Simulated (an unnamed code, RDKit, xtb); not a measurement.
# Isomers of C4H4F3P, a sample narrowed down, part 2 of 2

A sample of isomers of C4H4F3P is drawn. Aim: find which of them has the lowest free energy at 298.15 K, then its properties. The sample is small against all isomers, and the most stable one of this formula need not be in it.

xtb, the unnamed code and PySCF; isolated molecules. Earlier steps stand in the parts before.

## 7. Are they minima? Harmonic frequencies

The lowest few in one piece go on as finalists. In this search the thermal terms come from GFN2-xTB at its own nearest minimum. The first, c103a:

Contents of start.xyz:

```xyz
12
c103a
C     -0.214955     0.754036    -2.626472
C     -0.592998     0.769831    -1.168226
C     -0.086550    -0.479038    -0.432975
C     -0.440682    -0.482503     0.979296
F     -0.661631     1.850335    -3.258037
F     -0.729290    -0.317437    -3.260451
F      1.121063     0.706469    -2.791833
P     -0.830871    -0.461862     2.483313
H     -1.689477     0.842073    -1.106159
H     -0.172071     1.683567    -0.721865
H     -0.498419    -1.382080    -0.920481
H      1.012118    -0.545113    -0.539482
```

Started as:

```
$ xtb start.xyz --gfn 2 --ohess tight
```

The program printed, cut to the lines that bear on the results:

```text
* xtb version 6.7.1
[...]
          :  # basis functions                  42          :
[...]
          :  # electrons                        46          :
[...]
          :  Hamiltonian                  GFN2-xTB          :
[...]
          :  net charge                          0          :
          :  unpaired electrons                  0          :
[...]
   *** convergence criteria satisfied after 11 iterations ***
[...]
   *** GEOMETRY OPTIMIZATION CONVERGED AFTER 5 ITERATIONS ***
[...]
   *** convergence criteria satisfied after 3 iterations ***
[...]
         ::                     SUMMARY                     ::
         :::::::::::::::::::::::::::::::::::::::::::::::::::::
         :: total energy             -27.272273012282 Eh    ::
         :: gradient norm              0.000248812841 Eh/a0 ::
         :: HOMO-LUMO gap              3.788819156560 eV    ::
         ::.................................................::
         :: SCC energy               -27.491351233011 Eh    ::
         :: -> isotropic ES            0.042660139384 Eh    ::
         :: -> anisotropic ES         -0.000649164847 Eh    ::
         :: -> anisotropic XC         -0.013317939525 Eh    ::
         :: -> dispersion             -0.007908347283 Eh    ::
         :: repulsion energy           0.219078220730 Eh    ::
         :: add. restraining           0.000000000000 Eh    ::
         :: total charge              -0.000000000000 e     ::
         :::::::::::::::::::::::::::::::::::::::::::::::::::::
[...]
        23        2.0000           -0.4019685             -10.9381 (HOMO)
        24                         -0.2627320              -7.1493 (LUMO)
[...]
molecular dipole:
                 x           y           z       tot (Debye)
 q only:       -0.192      -0.118       1.015
   full:       -0.112      -0.084       0.627       1.634
molecular quadrupole (traceless):
[...]
          | TOTAL ENERGY              -27.272273012281 Eh   |
          | TOTAL ENTHALPY            -27.188804339769 Eh   |
          | TOTAL FREE ENERGY         -27.232671093359 Eh   |
          | GRADIENT NORM               0.000248843165 Eh/α |
[...]
```

## 8. Thermal terms of the finalists

As xtb prints them, at 298.15 K, with its own treatment of low modes:

```csv
label,SMILES,spin,lowest mode (cm⁻¹),zero-point (kcal/mol),G − E (kcal/mol)
c103a,FC(F)(F)CCC#P,singlet,48,46.5,24.9
c512a,C=C/P=C\C(F)(F)F,singlet,50i,44.4,23.4
c368a,C[P@]1C=C1C(F)(F)F,singlet,17,44.0,22.1
```

c512a keeps an imaginary mode, so the thermal terms were not taken at a true minimum.

## 9. Energies at the top level

Single points at CCSD(T)/def2-SVP + MP2/def2-TZVPP - MP2/def2-SVP on the refined geometries decide the order.

c103a, CCSD(T)/def2-SVP:

Contents of input.yaml:

```yaml
crystal:
  periodic: [false, false, false]
  atoms:
    - {symbol: C, position_ang: [-0.214955, 0.754036, -2.626472]}
    - {symbol: C, position_ang: [-0.592998, 0.769831, -1.168226]}
    - {symbol: C, position_ang: [-0.086550, -0.479038, -0.432975]}
    - {symbol: C, position_ang: [-0.440682, -0.482503, 0.979296]}
    - {symbol: F, position_ang: [-0.661631, 1.850335, -3.258037]}
    - {symbol: F, position_ang: [-0.729290, -0.317437, -3.260451]}
    - {symbol: F, position_ang: [1.121063, 0.706469, -2.791833]}
    - {symbol: P, position_ang: [-0.830871, -0.461862, 2.483313]}
    - {symbol: H, position_ang: [-1.689477, 0.842073, -1.106159]}
    - {symbol: H, position_ang: [-0.172071, 1.683567, -0.721865]}
    - {symbol: H, position_ang: [-0.498419, -1.382080, -0.920481]}
    - {symbol: H, position_ang: [1.012118, -0.545113, -0.539482]}
basis:
  gaussian:
    orbitals: def2-SVP
correlation:
  method: ccsd_t
  frozen_orbitals: {H: 0, P: 5, F: 1, C: 1}
```

Started as:

```
$ dft run input.yaml --threads 4 --pin off --max-ram 7830MiB --events-out events.jsonl --progress --plain --runs-dir runs
```

The program printed, cut to the lines that bear on the results:

```text
Warning: RAYON_NUM_THREADS=4 ignored (pool sized by the plan → 4); use --threads N
Functional definition: HF
  name "HF"
[...]
1343 factors; integrals over basis functions are off by at most 1.2e-3 eV
[...]
mean field -21561.34579170 eV, -792.3648430399 hartree, gradient 2.1e-6 eV, S^2 0.000000; 0 other end points of the search recorded, 0 dependent functions left out; unrestricted orbitals would lower it
12 core orbitals not correlated: weight in the atoms' cores, before any rotation towards them, 1.000 or more for the frozen orbitals, at most 0.000 for the correlated occupied ones
reference -21561.34579170 eV, -792.3648430399 hartree; 23, 23 occupied and 101, 101 virtual orbitals, 1343 factors
second order -32.66383406 eV of doubles, -0.00000000 eV of singles
cycle   1  -32.74920297 eV  change   -8.5e-2 eV  update   1.4e-1
[...]
cycle   9  -33.80905985 eV  change   -3.1e-5 eV  update   3.2e-5
perturbative correction -1.03774952 eV, -0.0381365913 hartree
Total energy: -21596.19260107 eV, -793.6454396641 hartree
```

It took 29 s on 4 threads of Arm Neoverse V1, shared host; peak memory 1.1 GiB.

## 10. c103a at MP2/def2-TZVPP

Edit input.yaml of step 9 so:

```diff
@@ -16,6 +16,3 @@
 basis:
-  gaussian:
-    orbitals: def2-SVP
-correlation:
-  method: ccsd_t
-  frozen_orbitals: {H: 0, P: 5, F: 1, C: 1}
+  gaussian: {orbitals: def2-TZVPP}
+correlation: {method: mp2, frozen_orbitals: {H: 0, P: 5, F: 1, C: 1}}
```

Started as:

```
$ dft run input.yaml --threads 4 --pin off --max-ram 7830MiB --events-out events.jsonl --progress --plain --runs-dir runs
```

The program printed:

```text
Warning: RAYON_NUM_THREADS=4 ignored (pool sized by the plan → 4); use --threads N
[... 2 set-up lines as earlier in the session ...]
  exchange = exact_x
  correlation = 0
1965 factors; integrals over basis functions are off by at most 1.1e-3 eV
mean field evaluation 1: about -21573.6582 eV, gradient 4.9e1 eV
mean field evaluation 2: about -21574.0816 eV, gradient 5.0e1 eV
mean field evaluation 4: about -21579.2018 eV, gradient 6.9e0 eV
mean field evaluation 8: about -21579.3551 eV, gradient 5.3e-1 eV
mean field -21579.35617895 eV, -793.0267125633 hartree, gradient 2.1e-6 eV, S^2 0.000000; 0 other end points of the search recorded, 0 dependent functions left out; unrestricted orbitals would lower it
mean field evaluation 16: about -21579.3893 eV, gradient 3.3e0 eV
12 core orbitals not correlated: weight in the atoms' cores, before any rotation towards them, 1.000 or more for the frozen orbitals, at most 0.000 for the correlated occupied ones
reference -21579.35617895 eV, -793.0267125633 hartree; 23, 23 occupied and 280, 280 virtual orbitals, 1965 factors
second order -41.74370571 eV of doubles, -0.00000000 eV of singles
Total energy: -21621.09988466 eV, -794.5607654534 hartree
```

Run time: 9.6 s. Hardware: 4 threads of Arm Neoverse V1, shared host; peak memory 1 GiB.

## 11. c512a at CCSD(T)/def2-SVP

Contents of input.yaml:

```yaml
crystal:
  periodic: [false, false, false]
  atoms:
    - symbol: C
      position_ang: [-0.850679, 0.427700, -1.143558]
    - symbol: C
      position_ang: [-0.092344, 0.198822, -0.054435]
    - symbol: C
      position_ang: [2.218137, 0.658810, 1.508784]
    - symbol: C
      position_ang: [1.913159, -0.273862, 2.631814]
    - symbol: F
      position_ang: [2.883852, -1.201082, 2.755741]
    - symbol: F
      position_ang: [1.863239, 0.393131, 3.802267]
    - symbol: F
      position_ang: [0.750352, -0.938080, 2.509668]
    - symbol: P
      position_ang: [1.462216, 1.110446, 0.079905]
    - symbol: H
      position_ang: [-1.805674, -0.086510, -1.296180]
    - symbol: H
      position_ang: [-0.540909, 1.137998, -1.920080]
    - symbol: H
      position_ang: [-0.422074, -0.514185, 0.706380]
    - symbol: H
      position_ang: [3.178896, 1.161380, 1.683942]
basis:
  gaussian:
    orbitals: def2-SVP
correlation:
  method: ccsd_t
  frozen_orbitals: {H: 0, P: 5, F: 1, C: 1}
```

Started as:

```
$ dft run input.yaml --threads 4 --pin off --max-ram 7830MiB --events-out events.jsonl --progress --plain --runs-dir runs
```

The program printed, cut to the lines that bear on the results:

```text
Warning: RAYON_NUM_THREADS=4 ignored (pool sized by the plan → 4); use --threads N
[... 2 set-up lines as earlier in the session ...]
[...]
1341 factors; integrals over basis functions are off by at most 1.2e-3 eV
[...]
mean field -21560.75143757 eV, -792.3430009285 hartree, gradient 7.0e-6 eV, S^2 0.000000; 0 other end points of the search recorded, 0 dependent functions left out; unrestricted orbitals would lower it
12 core orbitals not correlated: weight in the atoms' cores, before any rotation towards them, 1.000 or more for the frozen orbitals, at most 0.000 for the correlated occupied ones
reference -21560.75143757 eV, -792.3430009285 hartree; 23, 23 occupied and 101, 101 virtual orbitals, 1341 factors
second order -32.27201638 eV of doubles, -0.00000000 eV of singles
cycle   1  -32.59568313 eV  change   -3.2e-1 eV  update   1.3e-1
[...]
cycle  10  -33.62265897 eV  change   -2.7e-5 eV  update   2.6e-5
perturbative correction -1.04243122 eV, -0.0383086408 hartree
Total energy: -21595.41652776 eV, -793.6169194962 hartree
```

Wall time 31 s (4 threads of Arm Neoverse V1, shared host); peak memory 1.1 GiB.

For c103a, c512a the log finds that unrestricted Hartree-Fock orbitals lie lower, a sign to watch the closed-shell reference there.

## 12. The ranking

Energies in kcal/mol from c103a; G adds the thermal terms to the CCSD(T)/def2-SVP + MP2/def2-TZVPP - MP2/def2-SVP energy. The columns left of the relaxed level are at the tight-binding geometries.

```csv
label,SMILES,spin,GFN2-xTB,HF/STO-3G,r2SCAN-D4/def2-SVP,"r2SCAN-D4/def2-SVP, relaxed",HF/def2-SVP,MP2/def2-SVP,CCSD(T)/def2-SVP + MP2/def2-TZVPP - MP2/def2-SVP,G,share at equilibrium,T1
c103a,FC(F)(F)CCC#P,singlet,0.0,0.0,0.0,0.0,0.0,0.0,0.0,0.0,100.0 %,0.012
c512a,C=C/P=C\C(F)(F)F,singlet,13.8,18.5,13.1,12.7,13.7,22.7,13.4,11.9,< 0.1 %,0.013
c368a,C[P@]1C=C1C(F)(F)F,singlet,22.1,16.8,23.7,22.8,26.5,32.2,25.0,22.3,< 0.1 %,0.012
```

Lowest found: c103a, `FC(F)(F)CCC#P`, a singlet. Bond lengths: C1–C2 1.507 Å, C2–C3 1.535 Å, C3–C4 1.456 Å, C1–F5 1.342 Å, C1–F6 1.347 Å, C1–F7 1.347 Å, C4–P8 1.554 Å, C2–H9 1.101 Å, C2–H10 1.101 Å, C3–H11 1.106 Å, C3–H12 1.106 Å. Some angles: C1–C2–C3 111.9°, C2–C1–F5 111.3°, C2–C1–F6 111.6°, C2–C1–F7 111.6°, F5–C1–F6 107.5°, F5–C1–F7 107.5°, F6–C1–F7 107.0°, C2–C3–C4 112.7°, C3–C4–P8 179.0°, C1–C2–H9 107.8°.

```xyz
12

C    -0.2150    0.7540   -2.6265
C    -0.5930    0.7698   -1.1682
C    -0.0866   -0.4790   -0.4330
C    -0.4407   -0.4825    0.9793
F    -0.6616    1.8503   -3.2580
F    -0.7293   -0.3174   -3.2605
F     1.1211    0.7065   -2.7918
P    -0.8309   -0.4619    2.4833
H    -1.6895    0.8421   -1.1062
H    -0.1721    1.6836   -0.7219
H    -0.4984   -1.3821   -0.9205
H     1.0121   -0.5451   -0.5395
```

## 13. What came out

What follows sums up all 2 parts.

| quantity | value |
| --- | --- |
| lowest structure found | FC(F)(F)CCC#P, singlet |
| next finalist | C=C/P=C\C(F)(F)F, singlet, 11.9 kcal/mol higher in G |
| share at equilibrium, among the finalists | 100.0 % |
| funnel | 9 starts, 9 minima at GFN2-xTB, 11 screening runs, 3 relaxed, 3 ranked |

What this shows: The search ends on `FC(F)(F)CCC#P`. The margin of 11.9 kcal/mol over the next finalist is beyond the usual error of the last level; it says nothing of structures that weren't ranked. GFN2-xTB, HF/STO-3G, r2SCAN-D4/def2-SVP, r2SCAN-D4/def2-SVP, relaxed, HF/def2-SVP and MP2/def2-SVP already put its bonding pattern lowest among the structures in one piece. Lowest found is not proven lowest: the search is finite, and each finalist counts with one conformer. Only 5 drawn patterns were tried, so whole families of isomers are missing, and the result ranks this sample alone. The lowest isomer need not be the one that is made and kept in a bottle, which depends on barriers.
